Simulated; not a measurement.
A first try at a relaxed scan of one distance of CH4BBr, SMILES CBBr, using the Python package of the program (0.2.0).

`relaxed_scan.py`:
```python
import dft as az
import numpy as np

geometry = (
    az.Crystal.molecule()
    .atom("C", (-0.6011, 0.3437, -0.0423))
    .atom("B", (0.7405, -0.3659, -0.1424))
    .atom("Br", (1.3212, -1.5196, 1.3568))
    .atom("H", (-1.3908, -0.3446, 0.0549))
    .atom("H", (-0.8124, 0.9709, -0.9972))
    .atom("H", (-0.6483, 1.0863, 0.8197))
    .atom("H", (1.4521, -0.2388, -1.0952))
)

calculation = (
    geometry.calculation()
    .basis(gaussian="def2-SVP")
    .functional("pbe0")
)
symbols = [site.symbol for site in geometry.cartesian_sites]
pairs = [(0, 1), (0, 3), (0, 4), (0, 5), (1, 2), (1, 6)]
print("held (A)   E (eV)        ", "  ".join(f"{symbols[i]}{i}-{symbols[j]}{j}" for i, j in pairs))
for length in [1.07, 1.16, 1.25, 1.39, 1.57]:
    r = calculation.relax(constraints=[az.DistanceConstraint((0, 4), at=length)], force_tolerance=0.02, max_steps=60).run(threads=1).report
    xyz = np.array(r["positions_ang"])
    print(f"{length:6.2f} {r['free_energy']:14.5f}  ", "  ".join(f"{np.linalg.norm(xyz[i] - xyz[j]):.3f}" for i, j in pairs))
```

Running `python relaxed_scan.py` prints:
```text
held (A)   E (eV)         C0-B1  C0-H3  C0-H4  C0-H5  B1-Br2  B1-H6
DeckWarning: relax.constraints: the input's atoms, or those drawn, lie off the distances that are held; a relaxation that starts there is brought onto them ahead of its first SCF, by positions alone, an atom by 4.59e-2 Å at the most. With the symmetry detection on, the symmetry is detected on the input's atoms as so brought (as typed, where only the drawn atoms reach the distances), and notices that speak of the structure as typed mean those atoms
Traceback (most recent call last):
  File "relaxed_scan.py", line 26, in <module>
    print(f"{length:6.2f} {r['free_energy']:14.5f}  ", "  ".join(f"{np.linalg.norm(xyz[i] - xyz[j]):.3f}" for i, j in pairs))
                           ~^^^^^^^^^^^^^^^
KeyError: 'free_energy'
```
(Warnings from the package without file and line.)

Find the fault and give the corrected script.

The fault: the report has no such key (the free energy stands under free_energy_ev). The change:

```diff
--- before
+++ after
@@ -25,3 +25,3 @@
     xyz = np.array(r["positions_ang"])
-    print(f"{length:6.2f} {r['free_energy']:14.5f}  ", "  ".join(f"{np.linalg.norm(xyz[i] - xyz[j]):.3f}" for i, j in pairs))
+    print(f"{length:6.2f} {r['free_energy_ev']:14.5f}  ", "  ".join(f"{np.linalg.norm(xyz[i] - xyz[j]):.3f}" for i, j in pairs))
```

The mended script runs so:

`python relaxed_scan.py` gives:
```text
held (A)   E (eV)         C0-B1  C0-H3  C0-H4  C0-H5  B1-Br2  B1-H6
DeckWarning: relax.constraints: the input's atoms, or those drawn, lie off the distances that are held; a relaxation that starts there is brought onto them ahead of its first SCF, by positions alone, [...]
  1.07   -71805.52974   1.553  1.098  1.070  1.108  1.911  1.206
  1.16   -71805.50860   1.551  1.098  1.160  1.102  1.912  1.206
  1.25   -71805.30334   1.548  1.098  1.250  1.100  1.913  1.206
  1.39   -71804.79990   1.540  1.096  1.390  1.098  1.915  1.206
  1.57   -71804.08796   1.512  1.095  1.570  1.096  1.941  1.206
```
(Warnings from the package without file and line, shortened, repeats left out.)

Notes:
- Total energies depend on the basis set; only differences at equal settings carry meaning.
- The energies are electronic: no zero-point or thermal terms, and the basis set is short of its limit.
- Finished in 4.2 min on 1 thread of Arm Neoverse V1 (shared host), peak memory 0.23 GiB.
